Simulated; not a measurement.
# TaTeSe: further runs on a relaxed guess, part 2 of 3

Aim: for this structure of TaTeSe, see whether it has a gap, which orbitals make up the states near it and how charge is shared, tighten the relaxation and compute its phonons.

DFT PBE, scalar-relativistic, plane waves, PAW.

## (3) A stricter relaxation, on the response runs' mesh and smearing

File input.yaml:

```yaml
crystal:
  lattice:
    - [3.5886383023, -3.002e-07, 0.0]
    - [-1.7943188912, 3.1078520849, 0.0]
    - [0.0, 0.0, 30.76819024]
  atoms:
    - { symbol: Ta, position: [0.6666666667, 0.3333333333, 0.2917431989] }
    - { symbol: Te, position: [0.3333333333, 0.6666666667, 0.3537514332] }
    - { symbol: Se, position: [0.3333333333, 0.6666666667, 0.2401423998] }
  periodic: [true, true, false]
basis:
  ecutwfc: 420
kpoints:
  mp_grid: { grid: [12, 12, 1] }
hamiltonian:
  xc: pbe
scf:
  occupations: { method: fermi_dirac, width: 0.15 }
output:
  forces: true
  stress: true
  eigenvalues: true
  write_density: true
  write_potential: true
  elf: true
  volumetric_format: npy
relax:
  adjacent_minimum: "off"
  f_tol: 0.001
  max_steps: 60
  cell: { stress_2d_tol: 0.005 }
```

On the command line:

```bash
$ dft run input.yaml --threads 1 --pin off --max-ram 2048MiB --backend cpu --events-out ev --progress --plain --runs-dir out
```

What it wrote:

```text
Warning: RAYON_NUM_THREADS=1 ignored (pool sized by the plan → 1); use --threads N
band count auto-derived: 29 (N_el = 45.0; filled up to band 23; 27 by the electrons, moments and atoms)
Engine: dft, x86_64-unknown-linux-gnu
Pseudopotentials: kind: paw
Pseudopotential: Ta, paw, valence charge 13, recommended cutoff 420 eV (normal), Ta.paw
Pseudopotential: Te, paw, valence charge 16, recommended cutoff 420 eV (normal), Te.paw
Pseudopotential: Se, paw, valence charge 16, recommended cutoff 420 eV (normal), Se.paw
Functional definition: PBE
  parameter kappa = 0.804
  parameter beta = 0.06672455060314922
  exchange = pbe_x(kappa = kappa, mu = beta*pi^2/3)
  correlation = pbe_c(beta = beta)
Crystal: 3 atoms, lattice volume = 343.156 Å³
Basis set: ecut = 420 eV, 6589 PW (Γ), exchange–correlation on 48×48×432 points (8 copies of the dense FFT grid, shifted against one another)
Bands: 29, of which v1, the nominal top of the filled ones, is band 23 counted from 1 (22 counted from 0)
Symmetry: 6 space group operations
Space group: P3m1 (ITA 156), of the structure as read, at distance tolerance 7.0e-5 Å
k-points: 19 of 144 (time reversal used)
Non-local potential: Ta, projectors of the file, l = 0: 3, l = 1: 2, l = 2: 2, l = 3: 1
Non-local potential: Te, projectors of the file, l = 0: 2, l = 1: 2, l = 2: 2, l = 3: 2
Non-local potential: Se, projectors of the file, l = 0: 2, l = 1: 2, l = 2: 3, l = 3: 1
PAW form: soft (Blöchl's): semilocal exchange-correlation on the pseudo side does not see the compensation charge
PAW one-centre angular grid: Ta, 590 points (default); XC on 64 Gauss nodes
PAW one-centre angular grid: Te, 590 points (default); XC on 64 Gauss nodes
PAW one-centre angular grid: Se, 590 points (default); XC on 64 Gauss nodes
Initial density: superposition of atomic densities (neutral atoms: chi_scale 0, normalization atom), corrected by the library's trained network
Initial wavefunctions: pseudopotential atomic-orbital guess
Functional: x = pbe(κ = 0.804, μ = 0.2195149727645171), c = pbe(β = 0.06672455060314922)
SCF iter   1: F=—  HF=-22383.054311 eV  |F-HF|=—  |Δ(HF+E_count)|=         —  Δρ=2.21e-3  dr2=8.26e-2  ethr=1.77e-3  ⟨swp⟩=13.1  Hψ=3679  notcnv=0
preconditioner: auto → LDOS  [metal: Δε(μ)=0.067 eV  Ē_g=8.455 eV  σ=0.150 eV  W_gap=0.11  n_scr=18 (ndim 8)  ℏωp=8.3 eV  f_vac=0.761  D(μ)=2.25/eV (n_scr^D=10)  β→1.0]
SCF iter   2: F=—  HF=-22383.059856 eV  |F-HF|=—  |Δ(HF+E_count)|=   5.54e-3  Δρ=1.52e-3  dr2=5.73e-2  ethr=1.84e-4  ⟨swp⟩=3.3  Hψ=1335  notcnv=0
SCF iter   3: F=—  HF=-22383.052586 eV  |F-HF|=—  |Δ(HF+E_count)|=   7.27e-3  Δρ=4.38e-4  dr2=2.15e-3  ethr=1.27e-4  ⟨swp⟩=2.6  Hψ=921  notcnv=0
SCF iter   4: F=—  HF=-22383.052613 eV  |F-HF|=—  |Δ(HF+E_count)|=   2.69e-5  Δρ=1.31e-4  dr2=9.95e-5  ethr=4.78e-6  ⟨swp⟩=3.2  Hψ=1018  notcnv=0
SCF iter   5: F=—  HF=-22383.052733 eV  |F-HF|=—  |Δ(HF+E_count)|=   1.21e-4  Δρ=4.13e-5  dr2=9.00e-6  ethr=2.21e-7  ⟨swp⟩=3.2  Hψ=927  notcnv=0
SCF iter   6: F=—  HF=-22383.052740 eV  |F-HF|=—  |Δ(HF+E_count)|=   6.19e-6  Δρ=1.36e-5  dr2=8.40e-7  ethr=2.00e-8  ⟨swp⟩=3.4  Hψ=1023  notcnv=0
SCF iter   7: F=-22383.052741 eV  HF=-22383.052741 eV  |F-HF|=1.43e-7  |Δ(HF+E_count)|=   9.81e-7  Δρ=3.90e-6  dr2=8.58e-8  ethr=2.22e-10  ⟨swp⟩=25.6  Hψ=6321  notcnv=0
SCF 1 converged in 7 iterations: F = -22383.052741 eV  dr2 = 8.58e-8
  Residual-converged pass: ⟨swp⟩=1.1  Hψ=628  notcnv=0  max |occ|·‖R‖ = 7.0e-9 eV (tolerance 1.0e-8 eV)  dr2=8.58e-8  dr2_onsite=2.83e-9  max |Δocc| = 1.7e-11
relax step   1: F+E_penalty+E_count = -22383.05274076 eV  Δ(F+E_penalty+E_count) = +0.000e0 eV  max|allowed force component| = 6.000e-2 eV/Å  Δτ_max = 0.0000 Å  P = -0.030 N/m  Ω = 343.156 Å³  fix = [c, alpha, beta]  reactions: c -0.000 N/m  (7 SCF iters, dr2 threshold 1.00e-7 eV, accepted)
Crystal: 3 atoms, lattice volume = 342.271 Å³
Basis set: ecut = 420 eV, 6565 PW (Γ), exchange–correlation on 48×48×432 points (8 copies of the dense FFT grid, shifted against one another)
Initial density: handed on by an earlier stage of this run
Initial wavefunctions: those handed on with the density
iter 1 solved again at ethr=8.30e-7 eV; its pass at ethr=3.10e-3 eV (dr2=3.74e-4 eV) is discarded
SCF iter   1: F=—  HF=-22383.052123 eV  |F-HF|=—  |Δ(HF+E_count)|=         —  Δρ=3.02e-4  dr2=3.62e-4  ethr=8.30e-7  ⟨swp⟩=4.5  Hψ=3579  notcnv=0
preconditioner: auto → LDOS  [metal: Δε(μ)=0.061 eV  Ē_g=8.450 eV  σ=0.150 eV  W_gap=0.10  n_scr=18 (ndim 8)  ℏωp=8.3 eV  f_vac=0.758  D(μ)=2.29/eV (n_scr^D=10)  β→1.0]
SCF iter   2: F=—  HF=-22383.052072 eV  |F-HF|=—  |Δ(HF+E_count)|=   5.06e-5  Δρ=9.97e-5  dr2=4.91e-5  ethr=8.03e-7  ⟨swp⟩=3.1  Hψ=996  notcnv=0
SCF iter   3: F=—  HF=-22383.052173 eV  |F-HF|=—  |Δ(HF+E_count)|=   1.01e-4  Δρ=5.01e-5  dr2=3.26e-5  ethr=1.09e-7  ⟨swp⟩=2.7  Hψ=1014  notcnv=0
SCF iter   4: F=—  HF=-22383.052172 eV  |F-HF|=—  |Δ(HF+E_count)|=   1.13e-6  Δρ=2.06e-5  dr2=3.48e-6  ethr=7.24e-8  ⟨swp⟩=2.9  Hψ=934  notcnv=0
SCF iter   5: F=—  HF=-22383.052172 eV  |F-HF|=—  |Δ(HF+E_count)|=   2.87e-7  Δρ=5.85e-6  dr2=4.92e-7  ethr=7.73e-9  ⟨swp⟩=3.0  Hψ=1026  notcnv=0
SCF iter   6: F=-22383.052172 eV  HF=-22383.052172 eV  |F-HF|=1.94e-8  |Δ(HF+E_count)|=   4.99e-8  Δρ=1.66e-6  dr2=1.57e-8  ethr=5.00e-10  ⟨swp⟩=21.2  Hψ=5445  notcnv=0
SCF 2 converged in 6 iterations: F = -22383.052172 eV  dr2 = 1.57e-8
relax step   2: F+E_penalty+E_count = -22383.05217157 eV  Δ(F+E_penalty+E_count) = +5.692e-4 eV  max|allowed force component| = 1.319e-1 eV/Å  Δτ_max = 0.0136 Å  P = -0.122 N/m  Ω = 342.271 Å³  energy of the carried Pulay correction = +3.494e-5 eV  fix = [c, alpha, beta]  (6 SCF iters, dr2 threshold 2.25e-7 eV, rejected (line search))
Crystal: 3 atoms, lattice volume = 342.594 Å³
iter 1 solved again at ethr=4.89e-7 eV; its pass at ethr=3.10e-3 eV (dr2=2.20e-4 eV) is discarded
SCF iter   1: F=—  HF=-22383.052915 eV  |F-HF|=—  |Δ(HF+E_count)|=         —  Δρ=2.11e-4  dr2=2.15e-4  ethr=4.89e-7  ⟨swp⟩=4.0  Hψ=3127  notcnv=0
preconditioner: auto → LDOS  [metal: Δε(μ)=0.064 eV  Ē_g=8.460 eV  σ=0.150 eV  W_gap=0.11  n_scr=18 (ndim 8)  ℏωp=8.3 eV  f_vac=0.759  D(μ)=2.27/eV (n_scr^D=10)  β→1.0]
SCF iter   2: F=—  HF=-22383.052878 eV  |F-HF|=—  |Δ(HF+E_count)|=   3.68e-5  Δρ=6.44e-5  dr2=1.04e-5  ethr=4.79e-7  ⟨swp⟩=3.0  Hψ=871  notcnv=0
SCF iter   3: F=—  HF=-22383.052908 eV  |F-HF|=—  |Δ(HF+E_count)|=   3.04e-5  Δρ=2.21e-5  dr2=4.08e-6  ethr=2.31e-8  ⟨swp⟩=3.4  Hψ=1071  notcnv=0
SCF iter   4: F=—  HF=-22383.052979 eV  |F-HF|=—  |Δ(HF+E_count)|=   7.11e-5  Δρ=7.65e-6  dr2=6.41e-7  ethr=9.06e-9  ⟨swp⟩=2.9  Hψ=977  notcnv=0
SCF iter   5: F=—  HF=-22383.052979 eV  |F-HF|=—  |Δ(HF+E_count)|=   1.71e-8  Δρ=2.10e-6  dr2=3.90e-8  ethr=1.42e-9  ⟨swp⟩=3.3  Hψ=951  notcnv=0
SCF iter   6: F=—  HF=-22383.052979 eV  |F-HF|=—  |Δ(HF+E_count)|=   4.72e-8  Δρ=8.04e-7  dr2=2.94e-9  ethr=8.66e-11  ⟨swp⟩=4.1  Hψ=1248  notcnv=0
SCF iter   7: F=—  HF=-22383.052979 eV  |F-HF|=—  |Δ(HF+E_count)|=   1.05e-8  Δρ=1.86e-7  dr2=1.14e-10  ethr=6.53e-12  ⟨swp⟩=3.8  Hψ=1174  notcnv=0
SCF iter   8: F=—  HF=-22383.052979 eV  |F-HF|=—  |Δ(HF+E_count)|=   3.67e-9  Δρ=4.56e-8  dr2=5.04e-12  ethr=2.52e-13 (applied; sched 1.00e-12)  ⟨swp⟩=3.9  Hψ=1233  notcnv=0
SCF iter   9: F=—  HF=-22383.052979 eV  |F-HF|=—  |Δ(HF+E_count)|=  8.04e-10  Δρ=1.38e-8  dr2=7.95e-13  ethr=1.12e-14 (applied; sched 1.00e-12)  ⟨swp⟩=3.1  Hψ=1247  notcnv=0
SCF iter  10: F=-22383.052979 eV  HF=-22383.052979 eV  |F-HF|=7.28e-11  |Δ(HF+E_count)|=  3.64e-12  Δρ=4.39e-9  dr2=4.77e-14  ethr=1.00e-12  ⟨swp⟩=10.2  Hψ=2931  notcnv=0
SCF 3 converged in 10 iterations: F = -22383.052979 eV  dr2 = 4.77e-14
relax step   3: F+E_penalty+E_count = -22383.05297938 eV  Δ(F+E_penalty+E_count) = -2.386e-4 eV  max|allowed force component| = 5.022e-3 eV/Å  Δτ_max = 0.0047 Å  P = -0.007 N/m  Ω = 342.594 Å³  energy of the carried Pulay correction = +2.218e-5 eV  fix = [c, alpha, beta]  reactions: c -0.000 N/m  (10 SCF iters, accepted)
Crystal: 3 atoms, lattice volume = 342.555 Å³
iter 1 solved again at ethr=1.43e-9 eV; its pass at ethr=3.10e-3 eV (dr2=6.43e-7 eV) is discarded
SCF iter   1: F=—  HF=-22383.052959 eV  |F-HF|=—  |Δ(HF+E_count)|=         —  Δρ=7.61e-6  dr2=6.28e-7  ethr=1.43e-9  ⟨swp⟩=3.8  Hψ=3241  notcnv=0
preconditioner: auto → LDOS  [metal: Δε(μ)=0.064 eV  Ē_g=8.463 eV  σ=0.150 eV  W_gap=0.11  n_scr=18 (ndim 8)  ℏωp=8.3 eV  f_vac=0.759  D(μ)=2.27/eV (n_scr^D=10)  β→1.0]
SCF iter   2: F=—  HF=-22383.052982 eV  |F-HF|=—  |Δ(HF+E_count)|=   2.26e-5  Δρ=4.04e-6  dr2=2.51e-7  ethr=1.40e-9  ⟨swp⟩=2.2  Hψ=841  notcnv=0
SCF iter   3: F=—  HF=-22383.052982 eV  |F-HF|=—  |Δ(HF+E_count)|=   3.59e-8  Δρ=1.88e-6  dr2=4.80e-8  ethr=5.57e-10  ⟨swp⟩=3.0  Hψ=1005  notcnv=0
SCF iter   4: F=—  HF=-22383.052982 eV  |F-HF|=—  |Δ(HF+E_count)|=   2.30e-8  Δρ=5.25e-7  dr2=3.27e-9  ethr=1.07e-10  ⟨swp⟩=2.9  Hψ=870  notcnv=0
SCF iter   5: F=-22383.052982 eV  HF=-22383.052982 eV  |F-HF|=1.31e-9  |Δ(HF+E_count)|=   7.58e-9  Δρ=1.51e-7  dr2=1.39e-10  ethr=3.50e-12  ⟨swp⟩=14.6  Hψ=4154  notcnv=0
SCF 4 converged in 5 iterations: F = -22383.052982 eV  dr2 = 1.39e-10
relax step   4: F+E_penalty+E_count = -22383.05298186 eV  Δ(F+E_penalty+E_count) = -2.483e-6 eV  max|allowed force component| = 2.161e-3 eV/Å  Δτ_max = 0.0003 Å  P = -0.005 N/m  Ω = 342.555 Å³  energy of the carried Pulay correction = +2.374e-5 eV  fix = [c, alpha, beta]  reactions: c -0.000 N/m  (5 SCF iters, dr2 threshold 1.58e-9 eV, accepted)
Crystal: 3 atoms, lattice volume = 342.540 Å³
iter 1 solved again at ethr=5.80e-10 eV; its pass at ethr=3.10e-3 eV (dr2=2.61e-7 eV) is discarded
SCF iter   1: F=—  HF=-22383.052960 eV  |F-HF|=—  |Δ(HF+E_count)|=         —  Δρ=4.51e-6  dr2=2.61e-7  ethr=5.80e-10  ⟨swp⟩=4.1  Hψ=3298  notcnv=0
SCF iter   2: F=—  HF=-22383.052983 eV  |F-HF|=—  |Δ(HF+E_count)|=   2.26e-5  Δρ=1.96e-6  dr2=3.28e-8  ethr=5.80e-10  ⟨swp⟩=2.0  Hψ=668  notcnv=0
SCF iter   3: F=—  HF=-22383.052983 eV  |F-HF|=—  |Δ(HF+E_count)|=   6.42e-8  Δρ=5.91e-7  dr2=5.65e-9  ethr=7.29e-11  ⟨swp⟩=3.1  Hψ=764  notcnv=0
SCF iter   4: F=—  HF=-22383.052983 eV  |F-HF|=—  |Δ(HF+E_count)|=   6.44e-9  Δρ=1.95e-7  dr2=3.66e-10  ethr=1.26e-11  ⟨swp⟩=2.8  Hψ=744  notcnv=0
SCF iter   5: F=-22383.052983 eV  HF=-22383.052983 eV  |F-HF|=6.91e-10  |Δ(HF+E_count)|=   1.68e-9  Δρ=5.29e-8  dr2=1.74e-11  ethr=1.00e-12  ⟨swp⟩=12.6  Hψ=3801  notcnv=0
SCF 5 converged in 5 iterations: F = -22383.052983 eV  dr2 = 1.74e-11
relax step   5: F+E_penalty+E_count = -22383.05298270 eV  Δ(F+E_penalty+E_count) = -8.310e-7 eV  max|allowed force component| = 2.044e-5 eV/Å  Δτ_max = 0.0001 Å  P = -0.000 N/m  Ω = 342.540 Å³  energy of the carried Pulay correction = +2.431e-5 eV  fix = [c, alpha, beta]  reactions: c -0.000 N/m  (5 SCF iters, dr2 threshold 2.92e-10 eV, accepted)
Initial wavefunctions: pseudopotential atomic-orbital guess (no wavefunctions were taken with the density)
iter 1 solved again at ethr=5.08e-7 eV; its pass at ethr=3.10e-3 eV (dr2=2.29e-4 eV) is discarded
SCF iter   1: F=—  HF=-22383.052858 eV  |F-HF|=—  |Δ(HF+E_count)|=         —  Δρ=1.72e-6  dr2=7.84e-9  ethr=5.08e-7  ⟨swp⟩=6.8  Hψ=5954  notcnv=0
eigensolver tolerance schedule: the retry pair's looser diagonalisation over-reported the residual by 29134.86 of it (diagonalisation noise at an unbounded share of the residual, at the tolerance the schedule requests for it); recorded, not acted on — ethr = c·dr2/N_el stays at c = 1.0e-1
SCF iter   2: F=—  HF=-22383.052958 eV  |F-HF|=—  |Δ(HF+E_count)|=   9.95e-5  Δρ=2.16e-6  dr2=2.45e-8  ethr=1.74e-11  ⟨swp⟩=7.3  Hψ=2271  notcnv=0
SCF iter   3: F=—  HF=-22383.052958 eV  |F-HF|=—  |Δ(HF+E_count)|=   1.13e-9  Δρ=8.56e-7  dr2=2.26e-9  ethr=1.74e-11  ⟨swp⟩=2.4  Hψ=1017  notcnv=0
SCF iter   4: F=—  HF=-22383.052958 eV  |F-HF|=—  |Δ(HF+E_count)|=  2.87e-10  Δρ=3.02e-7  dr2=3.65e-10  ethr=5.03e-12  ⟨swp⟩=2.5  Hψ=894  notcnv=0
SCF iter   5: F=—  HF=-22383.052958 eV  |F-HF|=—  |Δ(HF+E_count)|=  1.46e-11  Δρ=5.84e-8  dr2=2.63e-11  ethr=8.12e-13 (applied; sched 1.00e-12)  ⟨swp⟩=3.0  Hψ=1117  notcnv=0
SCF iter   6: F=—  HF=-22383.052958 eV  |F-HF|=—  |Δ(HF+E_count)|=  2.80e-10  Δρ=2.30e-8  dr2=4.55e-12  ethr=5.86e-14 (applied; sched 1.00e-12)  ⟨swp⟩=4.2  Hψ=1382  notcnv=0
SCF iter   7: F=—  HF=-22383.052958 eV  |F-HF|=—  |Δ(HF+E_count)|=  1.82e-11  Δρ=8.10e-9  dr2=2.80e-13  ethr=1.01e-14 (applied; sched 1.00e-12)  ⟨swp⟩=2.9  Hψ=1116  notcnv=0
SCF iter   8: F=-22383.052958 eV  HF=-22383.052958 eV  |F-HF|=4.73e-11  |Δ(HF+E_count)|=  3.64e-12  Δρ=4.04e-9  dr2=5.83e-14  ethr=1.00e-12  ⟨swp⟩=11.4  Hψ=2921  notcnv=0
SCF 6 converged in 8 iterations: F = -22383.052958 eV  dr2 = 5.83e-14
relax step   6: F+E_penalty+E_count = -22383.05295773 eV  Δ(F+E_penalty+E_count) = +2.497e-5 eV  max|allowed force component| = 1.358e-5 eV/Å  Δτ_max = 0.0000 Å  P = -0.000 N/m  Ω = 342.540 Å³  fix = [c, alpha, beta]  reactions: c -0.000 N/m  stress off target by 3.72e-4 N/m on what of the cell is left free  SCF on the basis re-selected at this cell (its energy is not comparable with the rows above)  (8 SCF iters)
basis re-selected at this cell: Δ(F+E_penalty+E_count) = +2.497e-5 eV, ΔP = -0.000 N/m vs the last step (what re-selecting the basis moved, of the pressure what is left beyond the Pulay correction that the steps carried, after the strain that the cell walked since its last selection, with what the two solves' SCF thresholds leave and, on support functions, any second-order correction that the steps lacked; it is no measure of the basis error at this ecutwfc). This SCF's stress stands 3.72e-4 N/m from its target on what of the cell is left free (relax.cell.stress_2d_tol is 5.00e-3 N/m) and its largest allowed force component is 1.36e-5 eV/Å (relax.f_tol is 1.00e-3 eV/Å): within both
WARN: The output density's exchange-correlation potential varies sharply where the density is thin. Do not read a vacuum level from v_tot or v_xc, or from such a field of the output density. On a cell that repeats whose density bears no net charge and no dipole along the vacuum's axis use v_es (v_loc + v_h of the components); under efield.dipole_correction with no amplitude use v_es + v_field, which holds any external_charges[].barrier, or the levels of the report's work_function block, which leave it out; under a non-zero efield.amplitude the vacuum is tilted and has no level; on a cell that repeats and bears such a dipole with no correction it is tilted too, and efield.dipole_correction with no amplitude gives each side of its ramp a level where efield: is served; in a cell that repeats whose density bears a net charge (total_charge, or a fill off its count) it is curved and has none; of a slab under crystal.periodic whose density bears no net charge use v_es, which has a level on each side, short of where the two are joined; of another it falls or rises all the way out and has none; of a slab beside external_charges read slab_vacuum_level instead, which it has where they leave it neutral. The grid or the basis barely resolves most such structure, and the values can differ between equally converged runs; as a rule a tighter scf.convergence.dr2_threshold does not remove it. Where the density itself ripples (under the LDA too) a higher basis.ecutwfc lessens it. The files hold the spikes' plane waves up to the density's cutoff. Files: v_tot_of_output_density and the like, and their columns of v_z.tsv (output.write_potential); v_xc_of_output_density and the like, and their columns of v_comp_z.tsv (output.write_potential_components). Measured: with its Gaussian average of σ = 0.25 Å subtracted twice, the exchange-correlation potential is over 0.1 eV at 2 of the grid points where the equally averaged density (valence and model cores) is under 1e-3 e/Å³, and 0.232 eV at the most among them, at an averaged density of 9.8e-10 e/Å³. See output.write_potential in the manual, Limitations
SCF converged after 8 iterations
Free energy (F): -22383.052958 eV
Harris-Foulkes:  -22383.052958 eV  (|F-HF|=4.73e-11)
Internal energy: -22382.896577 eV  (E = F + TS)
E sigma→0 (E₀):  -22382.974767 eV
Entropy (-TS):   -0.156381 eV (-52.127 meV/atom)
Fermi energy:    -4.997474 eV
--- Per-component energies (eV) ---
  E_band       = -1488.622508
  E_kinetic    = 664.698270
  E_local      = -101267.287106  (includes V_loc(G=0)·N_el)
  E_nonlocal   = -891.756355
  E_hartree    = 50343.128662
  E_xc         = -446.838464
  E_vxc        = -406.194814  (∫ρ·V_xc dr)
  E_paw        = -14970.401019  (= ΣΔE_a)
  E_vpaw       = -274.339195  (= ΣTr[D̂ρ^β])
  E_aug_tail   = -0.000629  (compensation charges beyond the density's cutoff)
  E_ewald      = 44185.560065
  E_smearing   = -0.156381  (= −TS)
  E_closure    = 0.000000  (closes the sum)
  Σ components = -22383.052958   (vs F -22383.052958, Δ=0.00e0)
--- Forces (eV/Å), atoms counted from 1 ---
  atom   1  Ta     0.00000000     0.00000000    -0.00000151
  atom   2  Te     0.00000000    -0.00000000    -0.00001204
  atom   3  Se     0.00000000    -0.00000000     0.00001359
  max |Σ_I F_I| component: 4.41e-8 eV/Å
--- 2D stress c σ (N/m, compression-positive) ---
       -0.000372       0.000000       0.000000
        0.000000      -0.000372      -0.000000
        0.000000      -0.000000      -0.000000
  P = ½ c Tr σ = -0.0004 N/m
--- Band table (eV; the first three rows and the last of 19) ---
  k-point 0: bands = ["-73.2062", "-52.3985", "-52.3985", "-52.3838", "-52.3838", "-52.3764", "-41.3488", "-41.3488", "-41.2909", "-41.2909", "-41.2732", "-39.6784", "-39.6488", "-39.6488", "-18.6566", "-16.8621", "-10.3064", "-7.1268", "-7.1268", "-6.8176", "-5.4813", "-5.4813", "-4.4059", "-2.0316 (-2.0316°)", "-2.0316 (-2.0316°)", "-1.6553 (-1.6553°)", "-1.6553 (-1.6553°)", "-1.2128", "-0.3932"]
  k-point 1: bands = ["-73.2059", "-52.3985", "-52.3984", "-52.3839", "-52.3838", "-52.3764", "-41.3490", "-41.3476", "-41.2917", "-41.2912", "-41.2727", "-39.6756", "-39.6580", "-39.6508", "-18.5902", "-16.7980", "-10.2003", "-7.4654", "-7.0984", "-6.7817", "-5.6731", "-5.5913", "-4.4652", "-2.2152", "-2.0584", "-1.9619 (-1.9619°)", "-1.6869 (-1.6869°)", "-0.8184", "-0.2097"]
  k-point 2: bands = ["-73.2051", "-52.3985", "-52.3982", "-52.3839", "-52.3839", "-52.3763", "-41.3495", "-41.3443", "-41.2938", "-41.2920", "-41.2713", "-39.6837", "-39.6675", "-39.6563", "-18.4055", "-16.6083", "-9.9022", "-8.1130", "-7.0658", "-7.0374", "-6.0788", "-5.7892", "-4.7176", "-2.6407", "-2.2051", "-2.1484", "-1.4021 (-1.4021°)", "-0.3456", "0.2079"]
  k-point 18: bands = ["-73.2012", "-52.3977", "-52.3975", "-52.3843", "-52.3839", "-52.3756", "-41.3439", "-41.3368", "-41.3008", "-41.2982", "-41.2656", "-39.7559", "-39.7294", "-39.6314", "-17.4599", "-15.1587", "-9.5925", "-9.4419", "-8.7640", "-8.2400", "-7.8815", "-6.6224", "-4.5243", "-3.2468", "-1.9304", "-1.3716", "-0.2147", "-0.0176", "0.8055"]
  ° read free of the cell's end (the report's vacuum.weakly_bound_levels)
--- Relaxed structure (5 steps of the walk, 4 accepted, 1 SCFs on fresh bases) ---
  F+E_penalty+E_count = -22383.05295773 eV   max|allowed force component| = 1.358e-5 eV/Å   (the final SCF, on the basis selected at the relaxed cell)
  cell:  # Å, volume = 342.5404 Å³
    - [3.585416315944666, -2.9991269005464904e-7, 1.0242459405908769e-84]
    - [-1.7927078982403246, 3.1050617627076385, -1.7180953486560795e-84]
    - [8.781656916611148e-84, -1.1939304259997186e-83, 30.76819024]
  atoms:
    - { symbol: Ta, position: [0.6666666666666666, 0.3333333333333334, 0.2916876567288131] }
    - { symbol: Te, position: [0.3333333333333333, 0.6666666666666666, 0.35390414280853977] }
    - { symbol: Se, position: [0.3333333333333333, 0.6666666666666666, 0.24004523236264724] }
```

Run time: 2.5 min. Hardware: 1 thread of Intel Xeon Platinum 8259CL at 2.50GHz (Skylake/Cascade Lake), shared host; peak memory 0.69 GiB.

Step by step:

| step | energy from step 1 (eV/cell) | largest force component (eV/Å) | area (Å²) |
| --- | --- | --- | --- |
| 1 | 0.0000 | 0.0600 | 11.153 |
| 2 | 0.0006 | 0.1319 | 11.124 |
| 3 | -0.0002 | 0.0050 | 11.135 |
| 4 | -0.0002 | 0.0022 | 11.133 |
| 5 | -0.0002 | 0.0000 | 11.133 |
| 6 | -0.0002 | 0.0000 | 11.133 |

Step 1 is the start. The plane-wave basis is chosen anew at step 6, where the geometry repeats and the energy can jump. Not accepted: step 2.

|  | before | after |
| --- | --- | --- |
| a (Å) | 3.589 | 3.585 |
| b (Å) | 3.589 | 3.585 |
| γ (°) | 120.0 | 120.0 |
| area (Å²/atom) | 3.72 | 3.71 |
| thickness between outermost nuclei (Å) | 3.50 | 3.50 |
| shortest distance (Å) | 2.610 | 2.610 |
| layer group | p3m1 (No. 69) | p3m1 (No. 69) |

Density in a lattice plane of the grid's cell (edges 3.59 and 30.77 Å, at 0.667 of the third edge), which holds Te and Se.

Ten even steps from ' ' (0.00 e/Å³) to '@' (20.74 e/Å³):
```
            
            
            
            
            
            
            
            
            
            
            
            
  ..##..    
            
    @@      
            
            
            
            
            
```
Columns run along the first of these edges and rows up along the second, over one cell in 6 and 20 even steps from the bottom left corner. Atoms in the plane (fractional): Te at (0.33, 0.35), Se at (0.33, 0.24).

ELF in the same plane.

Ten even steps from ' ' (0.00) to '@' (0.87):
```
            
            
            
            
            
            
            
            
            
            
    ..      
==@@@@@@==  
**::  ::**::
..::::::..::
##%%::%%##..
==@@@@@@==  
    ..      
            
            
            
```
Columns run along the first of these edges and rows up along the second, over one cell in 6 and 20 even steps from the bottom left corner. Atoms in the plane (fractional): Te at (0.33, 0.35), Se at (0.33, 0.24).

Both are smooth fields of the valence electrons: close to the nuclei they are not physical.

The highest ELF values outside the cores: 0.88 beside Se, off the lines to its neighbours, 1.0 Å from Se; 0.86 beside Te, off the lines to its neighbours, 1.5 Å from Te; 0.80 on the Se–Ta line, 0.9 Å from Se.

[end of part 2 of 3]
